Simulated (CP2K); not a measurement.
# GeSe (Germanium monoselenide) at BLYP-D2/SZV-MOLOPT-SR-GTH (core potential, ngrids 4)

What is the energy difference between two shapes of GeSe (Germanium monoselenide) at BLYP-D2/SZV-MOLOPT-SR-GTH (core potential, ngrids 4)? 

The calculation is run with CP2K 2026.2.

5 further runs of the same task are left out: 5 that didn't finish.

## Step 1: The molecule

The species is GeSe (2 atoms), meant as a singlet with charge 0. As SMILES, `[Ge-]#[Se+]`. The bond length is the measured one.

Bond lengths: Ge1–Se2 2.135 Å.

## Step 2: Energy and gradient at BLYP-D2/SZV-MOLOPT-SR-GTH (core potential, ngrids 4)

The input, gas.inp:

```
&GLOBAL
    PROJECT gas
    RUN_TYPE ENERGY_FORCE
    PRINT_LEVEL MEDIUM
&END GLOBAL

&FORCE_EVAL
    METHOD QS
    &DFT
        BASIS_SET_FILE_NAME BASIS_MOLOPT
        POTENTIAL_FILE_NAME GTH_POTENTIALS
        ! Quickstep
        &QS
            METHOD GPW
            EPS_DEFAULT 1.0E-10
        &END QS
        &MGRID
            CUTOFF 320
            REL_CUTOFF 50
            NGRIDS 4
        &END MGRID
        &POISSON
            PERIODIC NONE
            POISSON_SOLVER MULTIPOLE
        &END POISSON
        ! self-consistent field
        &SCF
            SCF_GUESS ATOMIC
            EPS_SCF 1.0E-06
            MAX_SCF 50
            &OT
                MINIMIZER DIIS
                PRECONDITIONER FULL_ALL
            &END OT
            &OUTER_SCF
                EPS_SCF 1.0E-06
                MAX_SCF 8
            &END OUTER_SCF
        &END SCF
        &XC
            &XC_FUNCTIONAL BLYP
            &END XC_FUNCTIONAL
            &VDW_POTENTIAL
                POTENTIAL_TYPE PAIR_POTENTIAL
                &PAIR_POTENTIAL
                    TYPE DFTD2
                    REFERENCE_FUNCTIONAL BLYP
                    R_CUTOFF 15
                &END PAIR_POTENTIAL
            &END VDW_POTENTIAL
        &END XC
        &PRINT
            &MOMENTS
                PERIODIC F
                REFERENCE COM
                MAX_MOMENT 1
            &END MOMENTS
            &MO_CUBES
                NLUMO 5
                NHOMO -1
                WRITE_CUBE F
            &END MO_CUBES
            &HIRSHFELD OFF
            &END HIRSHFELD
        &END PRINT
    &END DFT
    &SUBSYS
        &CELL
            ABC 7 7 9.1
            PERIODIC NONE
        &END CELL
        &COORD
            Ge     0.000000     0.000000     0.000000
            Se     0.000000     0.000000     2.134629
        &END COORD
        &TOPOLOGY
            &CENTER_COORDINATES
            &END CENTER_COORDINATES
        &END TOPOLOGY
        &KIND Ge
            BASIS_SET SZV-MOLOPT-SR-GTH-q4
            POTENTIAL GTH-PADE-q4
        &END KIND
        &KIND Se
            BASIS_SET SZV-MOLOPT-SR-GTH-q6
            POTENTIAL GTH-PADE-q6
        &END KIND
    &END SUBSYS
    &PRINT
        &FORCES ON
        &END FORCES
    &END PRINT
&END FORCE_EVAL
```

On the command line:

```bash
$ OMP_NUM_THREADS=1 cp2k.psmp gas.inp > gas.out
```

The program printed, shortened:

```text
CP2K| version string:                                       CP2K version 2026.2
[...]
 GLOBAL| Method name                                                        CP2K
[...]
 GLOBAL| Run type                                                   ENERGY_FORCE
[...]
 DFT| Spin restricted Kohn-Sham (RKS) calculation                            RKS
 DFT| Multiplicity                                                             1
[...]
 DFT| Charge                                                                   0
[...]
 FUNCTIONAL| BECKE88:
 FUNCTIONAL| LYP:
[...]
 QS| Method:                                                                 GPW
[...]
 QS| Density cutoff [a.u.]:                                                160.0
[...]
 QS| Relative density cutoff [a.u.]:                                        25.0
[...]
                             - Atoms:                                          2
[...]
                             - Spherical basis functions:                      8
[...]
 Number of electrons:                                                         10
[...]
     1 OT DIIS     0.15E+00    0.2     0.32431995       -13.1630491734 -1.32E+01
[...]
    13 OT DIIS     0.15E+00    0.2     0.00000078       -13.3532546971 -2.58E-11
  *** SCF run converged in    13 steps ***
[...]
  Overlap energy of the core charge distribution:               0.00000033364635
  Self energy of the core charge distribution:                -28.27093773768714
  Core Hamiltonian energy:                                      6.64994689416301
  Hartree energy:                                              11.44104558831599
  Exchange-correlation energy:                                 -3.17328054481952
  Dispersion energy:                                           -0.00002923067655
  Total energy:                                               -13.35325469705785
[...]
                     Mulliken Population Analysis
 #  Atom  Element  Kind  Atomic population                           Net charge
       1     Ge       1          3.633106                              0.366894
       2     Se       2          6.366894                             -0.366894
 # Total charge                             10.000000                 -0.000000
[...]
  Dipole moment [Debye]
    X= -0.3214074E-06 Y=  0.1279447E-05 Z= -0.2818306E+01  Total=      2.8183059
[...]
 HOMO - LUMO gap [eV] :    3.795813
[...]
 ENERGY| Total FORCE_EVAL ( QS ) energy [hartree]            -13.353254697059146
 FORCES| Atomic forces [hartree/bohr]
 FORCES|   Atom     x               y               z               |f|
 FORCES|      1 -1.63842377E-08  4.55385673E-08 -3.18679897E-02   3.18679897E-02
 FORCES|      2  1.63838009E-08 -4.55482086E-08  3.19770805E-02   3.19770805E-02
 FORCES| Sum    -4.36818797E-13 -9.64122991E-12  1.09090836E-04
 FORCES| Total atomic force                                       1.09090836E-04
[...]
```

It took 3.6 s on 1 thread of Arm Neoverse V2, shared host; peak memory 0.34 GiB.

## Step 3: The distorted shape at the same level

The input, mol.inp:

```
&GLOBAL
  PROJECT mol
  RUN_TYPE ENERGY_FORCE
  PRINT_LEVEL MEDIUM
&END GLOBAL

&FORCE_EVAL
  METHOD QS
  &DFT
    BASIS_SET_FILE_NAME BASIS_MOLOPT
    POTENTIAL_FILE_NAME GTH_POTENTIALS
    # Quickstep
    &QS
      METHOD GPW
      EPS_DEFAULT 1.0E-10
    &END QS
    # plane-wave cutoff in Ry
    &MGRID
      CUTOFF 320
      REL_CUTOFF 50
      NGRIDS 4
    &END MGRID
    &POISSON
      PERIODIC NONE
      POISSON_SOLVER MULTIPOLE
    &END POISSON
    # self-consistent field
    &SCF
      SCF_GUESS ATOMIC
      EPS_SCF 1.0E-06
      MAX_SCF 50
      &OT
        MINIMIZER DIIS
        PRECONDITIONER FULL_ALL
      &END OT
      &OUTER_SCF
        EPS_SCF 1.0E-06
        MAX_SCF 8
      &END OUTER_SCF
    &END SCF
    # functional
    &XC
      &XC_FUNCTIONAL BLYP
      &END XC_FUNCTIONAL
      &VDW_POTENTIAL
        POTENTIAL_TYPE PAIR_POTENTIAL
        &PAIR_POTENTIAL
          TYPE DFTD2
          REFERENCE_FUNCTIONAL BLYP
          R_CUTOFF 15
        &END PAIR_POTENTIAL
      &END VDW_POTENTIAL
    &END XC
    &PRINT
      &MOMENTS
        PERIODIC F
        REFERENCE COM
        MAX_MOMENT 1
      &END MOMENTS
      &MO_CUBES
        NLUMO 5
        NHOMO -1
        WRITE_CUBE F
      &END MO_CUBES
      &HIRSHFELD OFF
      &END HIRSHFELD
    &END PRINT
  &END DFT
  # structure
  &SUBSYS
    # box in angstrom
    &CELL
      ABC 7 7 9.1
      PERIODIC NONE
    &END CELL
    &COORD
      Ge    -0.003677     0.012204    -0.006661
      Se     0.002905     0.011499     2.132567
    &END COORD
    &TOPOLOGY
      &CENTER_COORDINATES
      &END CENTER_COORDINATES
    &END TOPOLOGY
    &KIND Ge
      BASIS_SET SZV-MOLOPT-SR-GTH-q4
      POTENTIAL GTH-PADE-q4
    &END KIND
    &KIND Se
      BASIS_SET SZV-MOLOPT-SR-GTH-q6
      POTENTIAL GTH-PADE-q6
    &END KIND
  &END SUBSYS
  # extra output
  &PRINT
    &FORCES ON
    &END FORCES
  &END PRINT
&END FORCE_EVAL
```

On the command line:

```bash
$ OMP_NUM_THREADS=1 cp2k.psmp -i mol.inp > mol.out 2>&1
```

The program printed, shortened:

```text
CP2K| version string:                                       CP2K version 2026.2
[...]
 GLOBAL| Method name                                                        CP2K
[...]
 GLOBAL| Run type                                                   ENERGY_FORCE
[...]
 DFT| Spin restricted Kohn-Sham (RKS) calculation                            RKS
 DFT| Multiplicity                                                             1
[...]
 DFT| Charge                                                                   0
[...]
 FUNCTIONAL| BECKE88:
 FUNCTIONAL| LYP:
[...]
 QS| Method:                                                                 GPW
[...]
 QS| Density cutoff [a.u.]:                                                160.0
[...]
 QS| Relative density cutoff [a.u.]:                                        25.0
[...]
                             - Atoms:                                          2
[...]
                             - Spherical basis functions:                      8
[...]
 Number of electrons:                                                         10
[...]
     1 OT DIIS     0.15E+00    0.2     0.32408183       -13.1633936845 -1.32E+01
[...]
    13 OT DIIS     0.15E+00    0.2     0.00000081       -13.3535222161 -2.61E-11
  *** SCF run converged in    13 steps ***
[...]
  Overlap energy of the core charge distribution:               0.00000031173035
  Self energy of the core charge distribution:                -28.27093773768714
  Core Hamiltonian energy:                                      6.64811607615183
  Hartree energy:                                              11.44188081198992
  Exchange-correlation energy:                                 -3.17255205325178
  Dispersion energy:                                           -0.00002962503147
  Total energy:                                               -13.35352221609828
[...]
 HOMO - LUMO gap [eV] :    3.788226
[...]
 ENERGY| Total FORCE_EVAL ( QS ) energy [hartree]            -13.353522216099801
 FORCES| Atomic forces [hartree/bohr]
 FORCES|   Atom     x               y               z               |f|
 FORCES|      1 -9.61058997E-05  1.03399832E-05 -2.94461507E-02   2.94463094E-02
 FORCES|      2  1.04526750E-04 -1.12450366E-05  2.95470435E-02   2.95472305E-02
 FORCES| Sum     8.42085062E-06 -9.05053472E-07  1.00892761E-04
 FORCES| Total atomic force                                       1.01247613E-04
[...]
```

It took 3.6 s on 1 thread of Arm Neoverse V2, shared host; peak memory 0.34 GiB.

## Step 4: What came out

Level: BLYP-D2/SZV-MOLOPT-SR-GTH (core potential, ngrids 4).

| quantity | value |
| --- | --- |
| first shape: total energy | -13.35325 Eh |
| first shape: dipole moment | 2.82 D |
| first shape: HOMO energy | -5.24 eV |
| first shape: LUMO energy | -1.45 eV |
| first shape: HOMO–LUMO gap | 3.80 eV |
| first shape: dispersion energy | -0.08 kJ/mol |
| first shape: largest force on an atom | 1.644 eV/Å |
| distorted shape: total energy | -13.35352 Eh |
| distorted shape: dipole moment | 2.84 D |
| distorted shape: HOMO energy | -5.24 eV |
| distorted shape: LUMO energy | -1.45 eV |
| distorted shape: HOMO–LUMO gap | 3.79 eV |
| distorted shape: dispersion energy | -0.08 kJ/mol |
| distorted shape: largest force on an atom | 1.519 eV/Å |
| energy change with the atoms displaced | -0.007 eV |

In words: With the atoms displaced the energy falls by 0.01 eV (0.7 kJ/mol). The first shape isn't relaxed at this level, so the change isn't measured from a minimum. The minimal basis adds a large error of its own. The largest force (first shape) is 1.64 eV/Å: the shape isn't a stationary point for this species at this level.
